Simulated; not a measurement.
**B8Au: what a guessed cell relaxes into**

The task: take a trial cell of B8Au to zero force and stress.

Method: DFT PBE, scalar-relativistic, plane waves, PAW.

## Step 1: Starting point

Symmetry: Pm-3m, No. 221, cubic system. Conventional cell: a = 4.146 Å, b = 4.146 Å, c = 4.146 Å, α = 90.00°, β = 90.00°, γ = 90.00°. Around B (site symmetry 3m) lie 1 Au at 1.74 Å. Around Au (site symmetry m-3m) lie 8 B at 1.74 Å.

Coordinates:

```
CELL_PARAMETERS angstrom
4.14628 0.00000 0.00000
0.00000 4.14628 0.00000
0.00000 0.00000 4.14628
ATOMIC_POSITIONS crystal
B 0.74199 0.74199 0.74199
B 0.25801 0.25801 0.74199
B 0.25801 0.74199 0.25801
B 0.74199 0.25801 0.25801
B 0.74199 0.74199 0.25801
B 0.25801 0.25801 0.25801
B 0.74199 0.25801 0.74199
B 0.25801 0.74199 0.74199
Au 0.50000 0.50000 0.50000
```

A structure generator made this guess: random cell by space group and Wyckoff sites (Pm-3m, No. 221). The dimensions are guesses.

## Step 2: A first look at the guess

input.yaml

```yaml
crystal:
  lattice:
    - [4.14628149, 0.0, 0.0]
    - [0.0, 4.14628149, 0.0]
    - [0.0, 0.0, 4.14628149]
  atoms:
    - { symbol: B, position: [0.74198976, 0.74198976, 0.74198976] }
    - { symbol: B, position: [0.25801024, 0.25801024, 0.74198976] }
    - { symbol: B, position: [0.25801024, 0.74198976, 0.25801024] }
    - { symbol: B, position: [0.74198976, 0.25801024, 0.25801024] }
    - { symbol: B, position: [0.74198976, 0.74198976, 0.25801024] }
    - { symbol: B, position: [0.25801024, 0.25801024, 0.25801024] }
    - { symbol: B, position: [0.74198976, 0.25801024, 0.74198976] }
    - { symbol: B, position: [0.25801024, 0.74198976, 0.74198976] }
    - { symbol: Au, position: [0.5, 0.5, 0.5] }
basis:
  ecutwfc: 420
kpoints:
  mp_grid: { grid: [4, 4, 4] }
hamiltonian:
  xc: pbe
scf:
  occupations: { method: gaussian, width: 0.1 }
  lower_state_search: "off"
output:
  forces: true
  stress: true
  eigenvalues: true
```

Launch:

```
$ dft run input.yaml --threads 1 --pin off --max-ram 2048MiB --backend cpu --events-out ev --progress --plain --runs-dir out
```

The log of the run, cut to the lines that bear on the results:

```text
[...]
SCF converged after 7 iterations
Free energy (F): -14364.960517 eV
[...]
E sigma→0 (E₀):  -14364.953389 eV
Entropy (-TS):   -0.014255 eV (-1.584 meV/atom)
Fermi energy:    13.419496 eV
[...]
--- Forces (eV/Å), atoms counted from 1 ---
  atom   1  B      8.88905499     8.88905499     8.88905499
  atom   2  B     -8.88905499    -8.88905499     8.88905499
  atom   3  B     -8.88905499     8.88905499    -8.88905499
  atom   4  B      8.88905499    -8.88905499    -8.88905499
  atom   5  B      8.88905499     8.88905499    -8.88905499
  atom   6  B     -8.88905499    -8.88905499    -8.88905499
  atom   7  B      8.88905499    -8.88905499     8.88905499
  atom   8  B     -8.88905499     8.88905499     8.88905499
[...]
--- Stress (GPa, compression-positive) ---
      117.212336       0.000000       0.000000
       -0.000000     117.212336      -0.000000
        0.000000       0.000000     117.212336
  P = ⅓ Tr σ = 117.2123 GPa (1172.123 kbar)
--- Band table (eV; the first three rows and the last of 10) ---
[...]
```

It took 1.8 s on 1 thread of Arm Neoverse V1, shared host; peak memory 0.31 GiB.

From the probe: pressure 117.2 GPa, largest force 15.40 eV/Å, gap on this mesh none (metal). A cheap, loose relaxation comes first.

## Step 3: Coarse relaxation

input.yaml: that of step 2 with these lines changed.

```diff
@@ -28 +28,6 @@
   eigenvalues: true
+relax:
+  adjacent_minimum: "off"
+  f_tol: 0.04
+  max_steps: 70
+  cell: { stress_tol: 0.4 }
```

Launch:

```
$ dft run input.yaml --threads 1 --pin off --max-ram 2048MiB --backend cpu --events-out ev --progress --plain --runs-dir out
```

The log of the run:

```text
Warning: RAYON_NUM_THREADS=1 ignored (pool sized by the plan → 1); use --threads N
Engine: dft, aarch64-unknown-linux-gnu
Pseudopotentials: kind: paw
Pseudopotential: B, paw, valence charge 3, recommended cutoff 420 eV (normal), B.paw
Pseudopotential: Au, paw, valence charge 19, recommended cutoff 420 eV (normal), Au.paw
Functional definition: PBE
  parameter kappa = 0.804
  parameter beta = 0.06672455060314922
  exchange = pbe_x(kappa = kappa, mu = beta*pi^2/3)
  correlation = pbe_c(beta = beta)
Crystal: 9 atoms, lattice volume = 71.281 Å³
Basis set: ecut = 420 eV, 1365 PW (Γ), exchange–correlation on 60×60×60 points (8 copies of the dense FFT grid, shifted against one another)
Bands: 31, of which v1, the nominal top of the filled ones, is band 22 counted from 1 (21 counted from 0)
Symmetry: 48 space group operations
Space group: Pm-3m (ITA 221), of the structure as read, at distance tolerance 4.1e-5 Å
k-points: 10 of 64
Non-local potential: B, projectors of the file, l = 0: 2, l = 1: 2, l = 2: 1
Non-local potential: Au, projectors of the file, l = 0: 3, l = 1: 2, l = 2: 2, l = 3: 1
PAW form: soft (Blöchl's): semilocal exchange-correlation on the pseudo side does not see the compensation charge
PAW one-centre angular grid: B, 110 points (default); XC on 64 Gauss nodes
PAW one-centre angular grid: Au, 590 points (default); XC on 64 Gauss nodes
Initial density: superposition of atomic densities (neutral atoms: chi_scale 0, normalization atom), corrected by the library's trained network
Initial wavefunctions: pseudopotential atomic-orbital guess
Functional: x = pbe(κ = 0.804, μ = 0.2195149727645171), c = pbe(β = 0.06672455060314922)
SCF iter   1: F=—  HF=-14365.518336 eV  |F-HF|=—  |Δ(HF+E_count)|=         —  Δρ=3.63e-2  dr2=2.10e0  ethr=1.77e-3  ⟨swp⟩=6.6  Hψ=1436  notcnv=0  defer=3
preconditioner: auto → Resta (q_TF=auto, 2.508 Å⁻¹)  ε∞=5.3  [insulator: Δε(μ)=0.177 eV  Ē_g=12.536 eV  σ=0.100 eV  W_gap=0.63  n_scr=18 (ndim 8)  ℏωp=26.0 eV  f_vac=0.000  D(μ)=3.03/eV (n_scr^D=26)  ε∞_Penn≈5.3]
SCF iter   2: F=—  HF=-14364.997243 eV  |F-HF|=—  |Δ(HF+E_count)|=   5.21e-1  Δρ=9.63e-3  dr2=1.39e-1  ethr=1.77e-3  ⟨swp⟩=2.8  Hψ=637  notcnv=0  defer=33
preconditioner: auto → Kerker (q_TF=auto, 2.508 Å⁻¹)  [metal: Δε(μ)=0.089 eV  Ē_g=12.277 eV  σ=0.100 eV  W_gap=0.40  n_scr=18 (ndim 8)  ℏωp=26.0 eV  f_vac=0.000  D(μ)=3.42/eV (n_scr^D=26)]
SCF iter   3: F=—  HF=-14364.966243 eV  |F-HF|=—  |Δ(HF+E_count)|=   3.10e-2  Δρ=4.53e-3  dr2=2.01e-2  ethr=3.22e-4  ⟨swp⟩=2.0  Hψ=363  notcnv=0  defer=33
SCF iter   4: F=—  HF=-14364.960494 eV  |F-HF|=—  |Δ(HF+E_count)|=   5.75e-3  Δρ=5.89e-4  dr2=2.01e-4  ethr=4.67e-5  ⟨swp⟩=2.0  Hψ=488  notcnv=0  defer=33
SCF iter   5: F=—  HF=-14364.960477 eV  |F-HF|=—  |Δ(HF+E_count)|=   1.76e-5  Δρ=1.15e-4  dr2=7.23e-6  ethr=4.67e-7  ⟨swp⟩=2.1  Hψ=508  notcnv=0  defer=33
SCF iter   6: F=—  HF=-14364.960517 eV  |F-HF|=—  |Δ(HF+E_count)|=   4.01e-5  Δρ=2.75e-5  dr2=5.67e-7  ethr=1.68e-8  ⟨swp⟩=2.3  Hψ=510  notcnv=0  defer=33
SCF iter   7: F=-14364.960517 eV  HF=-14364.960517 eV  |F-HF|=1.55e-9  |Δ(HF+E_count)|=   6.76e-8  Δρ=6.06e-6  dr2=2.24e-8  ethr=2.33e-10  ⟨swp⟩=11.3  Hψ=1497  notcnv=0
SCF 1 converged in 7 iterations: F = -14364.960517 eV  dr2 = 2.24e-8
relax step   1: F+E_penalty+E_count = -14364.96051681 eV  Δ(F+E_penalty+E_count) = +0.000e0 eV  max|allowed force component| = 8.889e0 eV/Å  Δτ_max = 0.0000 Å  P = +117.212 GPa  Ω = 71.281 Å³  (7 SCF iters, dr2 threshold 1.00e-7 eV, accepted)
Crystal: 9 atoms, lattice volume = 70.073 Å³
Basis set: ecut = 420 eV, 1357 PW (Γ), exchange–correlation on 60×60×60 points (8 copies of the dense FFT grid, shifted against one another)
Initial density: handed on by an earlier stage of this run
Initial wavefunctions: those handed on with the density
SCF iter   1: F=—  HF=-14381.389400 eV  |F-HF|=—  |Δ(HF+E_count)|=         —  Δρ=3.72e-2  dr2=1.62e0  ethr=3.10e-3  ⟨swp⟩=7.0  Hψ=1443  notcnv=0  defer=3
preconditioner: auto → Resta (q_TF=auto, 2.515 Å⁻¹)  ε∞=6.3  [insulator: Δε(μ)=0.205 eV  Ē_g=11.355 eV  σ=0.100 eV  W_gap=0.65  n_scr=18 (ndim 8)  ℏωp=26.2 eV  f_vac=0.000  D(μ)=4.51/eV (n_scr^D=56)  ε∞_Penn≈6.3]
SCF iter   2: F=—  HF=-14381.071921 eV  |F-HF|=—  |Δ(HF+E_count)|=   3.17e-1  Δρ=1.97e-2  dr2=3.59e-1  ethr=3.10e-3  ⟨swp⟩=2.0  Hψ=459  notcnv=0  defer=27
preconditioner: auto → Kerker (q_TF=auto, 2.515 Å⁻¹)  [metal: Δε(μ)=0.157 eV  Ē_g=11.467 eV  σ=0.100 eV  W_gap=0.49  n_scr=18 (ndim 8)  ℏωp=26.2 eV  f_vac=0.000  D(μ)=3.17/eV (n_scr^D=26)]
SCF iter   3: F=—  HF=-14380.964235 eV  |F-HF|=—  |Δ(HF+E_count)|=   1.08e-1  Δρ=3.39e-3  dr2=1.37e-2  ethr=8.36e-4  ⟨swp⟩=2.1  Hψ=454  notcnv=0  defer=27
SCF iter   4: F=—  HF=-14380.961079 eV  |F-HF|=—  |Δ(HF+E_count)|=   3.16e-3  Δρ=7.25e-4  dr2=2.06e-4  ethr=3.18e-5  ⟨swp⟩=2.0  Hψ=433  notcnv=0  defer=27
SCF iter   5: F=—  HF=-14380.961168 eV  |F-HF|=—  |Δ(HF+E_count)|=   8.87e-5  Δρ=1.55e-4  dr2=2.23e-5  ethr=4.79e-7  ⟨swp⟩=2.3  Hψ=487  notcnv=0  defer=27
SCF iter   6: F=-14380.961163 eV  HF=-14380.961163 eV  |F-HF|=1.19e-7  |Δ(HF+E_count)|=   4.65e-6  Δρ=1.68e-5  dr2=2.31e-7  ethr=2.09e-9  ⟨swp⟩=9.6  Hψ=1651  notcnv=0
SCF 2 converged in 6 iterations: F = -14380.961163 eV  dr2 = 2.31e-7
relax step   2: F+E_penalty+E_count = -14380.96116299 eV  Δ(F+E_penalty+E_count) = -1.600e1 eV  max|allowed force component| = 3.488e0 eV/Å  Δτ_max = 0.1992 Å  P = +49.597 GPa  Ω = 70.073 Å³  energy of the carried Pulay correction = +2.333e-3 eV  (6 SCF iters, dr2 threshold 9.00e-7 eV, accepted)
Crystal: 9 atoms, lattice volume = 70.960 Å³
iter 1 solved again at ethr=1.82e-3 eV; its pass at ethr=3.10e-3 eV (dr2=7.83e-1 eV) is discarded
SCF iter   1: F=—  HF=-14384.947471 eV  |F-HF|=—  |Δ(HF+E_count)|=         —  Δρ=2.50e-2  dr2=7.85e-1  ethr=1.82e-3  ⟨swp⟩=1.2  Hψ=1809  notcnv=0
preconditioner: auto → Kerker (q_TF=auto, 2.510 Å⁻¹)  [metal: Δε(μ)=0.033 eV  Ē_g=10.960 eV  σ=0.100 eV  W_gap=0.18  n_scr=18 (ndim 8)  ℏωp=26.1 eV  f_vac=0.000  D(μ)=5.07/eV (n_scr^D=56)]
SCF iter   2: F=—  HF=-14384.807578 eV  |F-HF|=—  |Δ(HF+E_count)|=   1.40e-1  Δρ=1.45e-2  dr2=2.72e-1  ethr=1.82e-3  ⟨swp⟩=1.8  Hψ=347  notcnv=0
SCF iter   3: F=—  HF=-14384.721684 eV  |F-HF|=—  |Δ(HF+E_count)|=   8.59e-2  Δρ=1.69e-3  dr2=4.62e-3  ethr=6.32e-4  ⟨swp⟩=2.1  Hψ=512  notcnv=0  defer=19
SCF iter   4: F=—  HF=-14384.720705 eV  |F-HF|=—  |Δ(HF+E_count)|=   9.78e-4  Δρ=7.79e-4  dr2=4.05e-4  ethr=1.08e-5  ⟨swp⟩=2.1  Hψ=409  notcnv=0  defer=19
SCF iter   5: F=—  HF=-14384.720712 eV  |F-HF|=—  |Δ(HF+E_count)|=   6.91e-6  Δρ=1.87e-4  dr2=2.96e-5  ethr=9.42e-7  ⟨swp⟩=2.0  Hψ=401  notcnv=0  defer=19
SCF iter   6: F=—  HF=-14384.720710 eV  |F-HF|=—  |Δ(HF+E_count)|=   2.04e-6  Δρ=3.96e-5  dr2=1.86e-6  ethr=6.89e-8  ⟨swp⟩=2.1  Hψ=391  notcnv=0  defer=19
SCF iter   7: F=-14384.720710 eV  HF=-14384.720710 eV  |F-HF|=3.97e-8  |Δ(HF+E_count)|=   1.14e-8  Δρ=9.98e-6  dr2=1.04e-7  ethr=2.09e-9  ⟨swp⟩=8.6  Hψ=1358  notcnv=0
SCF 3 converged in 7 iterations: F = -14384.720710 eV  dr2 = 1.04e-7
relax step   3: F+E_penalty+E_count = -14384.72071005 eV  Δ(F+E_penalty+E_count) = -3.760e0 eV  max|allowed force component| = 1.042e0 eV/Å  Δτ_max = 0.1174 Å  P = +31.270 GPa  Ω = 70.960 Å³  energy of the carried Pulay correction = +6.163e-4 eV  (7 SCF iters, dr2 threshold 9.00e-7 eV, accepted)
[... 12 lines left out ...]
relax step   4: F+E_penalty+E_count = -14385.86805120 eV  Δ(F+E_penalty+E_count) = -1.147e0 eV  max|allowed force component| = 5.564e-1 eV/Å  Δτ_max = 0.0309 Å  P = +6.047 GPa  Ω = 78.609 Å³  energy of the carried Pulay correction = -1.334e-2 eV  (6 SCF iters, dr2 threshold 9.00e-7 eV, accepted)
[... 11 lines left out ...]
relax step   5: F+E_penalty+E_count = -14386.05614914 eV  Δ(F+E_penalty+E_count) = -1.881e-1 eV  max|allowed force component| = 7.417e-2 eV/Å  Δτ_max = 0.0400 Å  P = +3.461 GPa  Ω = 80.612 Å³  energy of the carried Pulay correction = -1.676e-2 eV  (6 SCF iters, dr2 threshold 9.00e-7 eV, accepted)
[... 11 lines left out ...]
relax step   6: F+E_penalty+E_count = -14386.07005369 eV  Δ(F+E_penalty+E_count) = -1.390e-2 eV  max|allowed force component| = 7.698e-3 eV/Å  Δτ_max = 0.0017 Å  P = +0.141 GPa  Ω = 81.978 Å³  energy of the carried Pulay correction = -1.905e-2 eV  (6 SCF iters, dr2 threshold 9.00e-7 eV, accepted)
[... 11 lines left out ...]
relax step   7: F+E_penalty+E_count = -14386.10118378 eV  Δ(F+E_penalty+E_count) = -3.113e-2 eV  max|allowed force component| = 6.175e-3 eV/Å  Δτ_max = 0.0000 Å  P = +0.471 GPa  Ω = 81.978 Å³  stress off target by 4.71e-1 GPa  SCF on the basis re-selected at this cell (its energy is not comparable with the rows above)  (6 SCF iters)
[... 13 lines left out ...]
relax step   8: F+E_penalty+E_count = -14386.10120507 eV  Δ(F+E_penalty+E_count) = -2.129e-5 eV  max|allowed force component| = 8.463e-4 eV/Å  Δτ_max = 0.0000 Å  P = +0.019 GPa  Ω = 82.181 Å³  energy of the carried Pulay correction = -2.895e-4 eV  (6 SCF iters, dr2 threshold 5.54e-7 eV, accepted)
iter 1 solved again at ethr=5.24e-8 eV; its pass at ethr=3.10e-3 eV (dr2=2.25e-5 eV) is discarded
SCF iter   1: F=—  HF=-14386.101239 eV  |F-HF|=—  |Δ(HF+E_count)|=         —  Δρ=8.98e-5  dr2=1.37e-7  ethr=5.24e-8  ⟨swp⟩=3.7  Hψ=2246  notcnv=0
preconditioner: auto → Resta (q_TF=auto, 2.449 Å⁻¹)  ε∞=7.3  [insulator: Δε(μ)=0.120 eV  Ē_g=9.681 eV  σ=0.100 eV  W_gap=0.56  n_scr=18 (ndim 8)  ℏωp=24.2 eV  f_vac=0.000  D(μ)=4.74/eV (n_scr^D=32)  ε∞_Penn≈7.3]
SCF iter   2: F=—  HF=-14386.101237 eV  |F-HF|=—  |Δ(HF+E_count)|=   2.87e-6  Δρ=4.54e-5  dr2=3.49e-8  ethr=3.18e-10  ⟨swp⟩=2.2  Hψ=485  notcnv=0
iter 3 did not close the SCF: its close was put off for the readings that it lacked (scf_convergence_deferred on its scf_iter line)
SCF iter   3: F=-14386.101246 eV  HF=-14386.101246 eV  |F-HF|=1.89e-10  |Δ(HF+E_count)|=   9.16e-6  Δρ=4.31e-7  dr2=7.63e-11  ethr=8.12e-11  ⟨swp⟩=1.0  Hψ=310  notcnv=0
iter 4 did not close the SCF: its close was put off for the readings that it lacked (scf_convergence_deferred on its scf_iter line)
SCF iter   4: F=-14386.101246 eV  HF=-14386.101246 eV  |F-HF|=3.64e-12  |Δ(HF+E_count)|=  2.13e-10  Δρ=1.60e-7  dr2=1.25e-11  ethr=1.00e-12  ⟨swp⟩=1.0  Hψ=310  notcnv=0
iter 5 did not close the SCF: its close was put off for the readings that it lacked (scf_convergence_deferred on its scf_iter line)
SCF iter   5: F=-14386.101246 eV  HF=-14386.101246 eV  |F-HF|=3.64e-12  |Δ(HF+E_count)|=  1.82e-12  Δρ=2.21e-8  dr2=4.91e-13  ethr=1.00e-12  ⟨swp⟩=1.0  Hψ=310  notcnv=0
iter 6 did not close the SCF: its close was put off for the readings that it lacked (scf_convergence_deferred on its scf_iter line)
SCF iter   6: F=-14386.101246 eV  HF=-14386.101246 eV  |F-HF|=1.82e-12  |Δ(HF+E_count)|=  5.46e-12  Δρ=1.32e-8  dr2=1.13e-13  ethr=1.00e-12  ⟨swp⟩=1.0  Hψ=310  notcnv=0
SCF iter   7: F=-14386.101246 eV  HF=-14386.101246 eV  |F-HF|=7.28e-12  |Δ(HF+E_count)|=  5.46e-12  Δρ=4.12e-9  dr2=6.36e-15  ethr=1.00e-12  ⟨swp⟩=1.2  Hψ=694  notcnv=0
SCF 9 converged in 7 iterations: F = -14386.101246 eV  dr2 = 6.36e-15
relax step   9: F+E_penalty+E_count = -14386.10124578 eV  Δ(F+E_penalty+E_count) = -4.071e-5 eV  max|allowed force component| = 8.355e-4 eV/Å  Δτ_max = 0.0000 Å  P = +0.019 GPa  Ω = 82.181 Å³  stress off target by 1.90e-2 GPa  SCF on the basis re-selected at this cell (its energy is not comparable with the rows above)  (7 SCF iters)
basis re-selected at this cell: Δ(F+E_penalty+E_count) = -4.071e-5 eV, ΔP = +0.000 GPa vs the last step (what re-selecting the basis moved, of the pressure what is left beyond the Pulay correction that the steps carried, after the strain that the cell walked since its last selection, with what the two solves' SCF thresholds leave and, on support functions, any second-order correction that the steps lacked; it is no measure of the basis error at this ecutwfc). This SCF's stress stands 1.90e-2 GPa from its target on what of the cell is left free (relax.cell.stress_tol is 4.00e-1 GPa) and its largest allowed force component is 8.36e-4 eV/Å (relax.f_tol is 4.00e-2 eV/Å): within both
SCF converged after 7 iterations
Free energy (F): -14386.101246 eV
Harris-Foulkes:  -14386.101246 eV  (|F-HF|=7.28e-12)
Internal energy: -14386.077555 eV  (E = F + TS)
E sigma→0 (E₀):  -14386.089400 eV
Entropy (-TS):   -0.023691 eV (-2.632 meV/atom)
Fermi energy:    10.683042 eV
--- Per-component energies (eV) ---
  E_band       = -311.420443
  E_kinetic    = 964.743574
  E_local      = -2970.942840  (includes V_loc(G=0)·N_el)
  E_nonlocal   = 168.155201
  E_hartree    = 1237.543784
  E_xc         = -478.256288
  E_vxc        = -571.755743  (∫ρ·V_xc dr)
  E_paw        = -10330.980049  (= ΣΔE_a)
  E_vpaw       = -376.709568  (= ΣTr[D̂ρ^β])
  E_aug_tail   = 0.001364  (compensation charges beyond the density's cutoff)
  E_ewald      = -2976.342301
  E_smearing   = -0.023691  (= −TS)
  E_closure    = 0.000000  (closes the sum)
  Σ components = -14386.101246   (vs F -14386.101246, Δ=0.00e0)
--- Forces (eV/Å), atoms counted from 1 ---
  atom   1  B      0.00083554     0.00083554     0.00083554
  atom   2  B     -0.00083554    -0.00083554     0.00083554
  atom   3  B     -0.00083554     0.00083554    -0.00083554
  atom   4  B      0.00083554    -0.00083554    -0.00083554
  atom   5  B      0.00083554     0.00083554    -0.00083554
  atom   6  B     -0.00083554    -0.00083554    -0.00083554
  atom   7  B      0.00083554    -0.00083554     0.00083554
  atom   8  B     -0.00083554     0.00083554     0.00083554
  atom   9  Au    -0.00000000    -0.00000000    -0.00000000
  max |Σ_I F_I| component: 2.21e-17 eV/Å
--- Stress (GPa, compression-positive) ---
        0.019024      -0.000000      -0.000000
       -0.000000       0.019024      -0.000000
       -0.000000      -0.000000       0.019024
  P = ⅓ Tr σ = 0.0190 GPa (0.190 kbar)
--- Band table (eV; the first three rows and the last of 10) ---
  k-point 0: bands = ["-97.0104", "-48.3880", "-48.3880", "-48.3880", "-3.4817", "2.1608", "3.0933", "3.0933", "3.2652", "3.2652", "3.2652", "3.4593", "3.4593", "3.4593", "6.7648", "6.7648", "8.4454", "8.4454", "8.4454", "9.3320", "9.3320", "9.3320", "10.5143", "10.5143", "10.5143", "15.7592", "15.8727", "16.6377", "16.6377", "16.6377", "19.3949"]
  k-point 1: bands = ["-97.0104", "-48.3882", "-48.3880", "-48.3880", "-3.1580", "0.5543", "2.7737", "2.7737", "3.1713", "3.3923", "3.4849", "4.1713", "4.1713", "4.9290", "6.1139", "6.6665", "7.3188", "7.3188", "8.1230", "9.4122", "9.7787", "9.7787", "10.3127", "11.7397", "11.7397", "15.7670", "15.7670", "16.1302", "16.8470", "17.3212", "17.9198"]
  k-point 2: bands = ["-97.0104", "-48.3884", "-48.3880", "-48.3880", "-2.6455", "-0.6419", "2.5529", "2.5529", "3.5110", "3.8716", "4.5480", "4.5725", "4.8516", "4.8516", "5.3331", "5.6513", "6.2514", "6.2514", "9.4506", "9.4662", "10.1283", "11.0948", "11.0948", "11.4800", "11.4800", "15.5907", "15.7395", "15.7395", "16.2595", "17.2138", "18.5612"]
  k-point 9: bands = ["-97.0104", "-48.3883", "-48.3883", "-48.3883", "-1.5441", "0.8552", "0.8552", "0.8552", "3.2390", "3.7681", "3.7681", "3.7681", "4.7539", "4.7539", "4.7539", "4.9071", "4.9071", "9.8220", "9.8220", "12.3432", "12.3432", "12.3432", "12.5824", "13.9134", "13.9134", "13.9134", "14.7713", "14.7713", "14.7713", "16.7978", "16.7978"]
--- Relaxed structure (7 steps of the walk, 7 accepted, 2 SCFs on fresh bases) ---
  F+E_penalty+E_count = -14386.10124578 eV   max|allowed force component| = 8.355e-4 eV/Å   (the final SCF, on the basis selected at the relaxed cell)
  cell:  # Å, volume = 82.1811 Å³
    - [4.347676595146924, -8.313597593271568e-33, -1.5407439555097887e-33]
    - [-7.222237291452134e-33, 4.347676595146924, 6.419766481290787e-34]
    - [-1.3160521286646113e-33, 6.419766481290787e-34, 4.347676595146924]
  atoms:
    - { symbol: B, position: [0.7957144840427641, 0.7957144840427641, 0.7957144840427641] }
    - { symbol: B, position: [0.20428551595723593, 0.20428551595723593, 0.7957144840427641] }
    - { symbol: B, position: [0.20428551595723593, 0.7957144840427641, 0.20428551595723593] }
    - { symbol: B, position: [0.7957144840427641, 0.20428551595723593, 0.20428551595723593] }
    - { symbol: B, position: [0.7957144840427641, 0.7957144840427641, 0.20428551595723593] }
    - { symbol: B, position: [0.20428551595723593, 0.20428551595723593, 0.20428551595723593] }
    - { symbol: B, position: [0.7957144840427641, 0.20428551595723593, 0.7957144840427641] }
    - { symbol: B, position: [0.20428551595723593, 0.7957144840427641, 0.7957144840427641] }
    - { symbol: Au, position: [0.5, 0.5, 0.5] }
```

Wall time 16 s (1 thread of Arm Neoverse V1, shared host); peak memory 0.33 GiB.

The steps of the relaxation:

```csv
step,E - E(step 1) (eV/cell),largest force component (eV/Å),pressure (GPa),volume (Å³)
1,0.0000,8.8891,117.21,71.28
2,-16.0006,3.4884,49.60,70.07
3,-19.7602,1.0420,31.27,70.96
4,-20.9075,0.5564,6.05,78.61
5,-21.0956,0.0742,3.46,80.61
6,-21.1095,0.0077,0.14,81.98
7,-21.1407,0.0062,0.47,81.98
8,-21.1407,0.0008,0.02,82.18
9,-21.1407,0.0008,0.02,82.18
```

Step 1 is the start. Steps 7, 9 each repeat the geometry before them on a plane-wave basis chosen anew, so the energy can jump there without any move.

|  | before | after | change |
| --- | --- | --- | --- |
| a (Å) | 4.146 | 4.348 | +4.9 % |
| b (Å) | 4.146 | 4.348 | +4.9 % |
| c (Å) | 4.146 | 4.348 | +4.9 % |
| volume (Å³/atom) | 7.92 | 9.13 | +15.3 % |
| shortest distance (Å) | 1.738 | 1.776 | +2.2 % |
| space group (0.01 Å) | Pm-3m | Pm-3m | same |

Forces and stress were held to the start's 48 operations: a distortion of lower symmetry was not tested.

(Continued in part 2 of 2.)
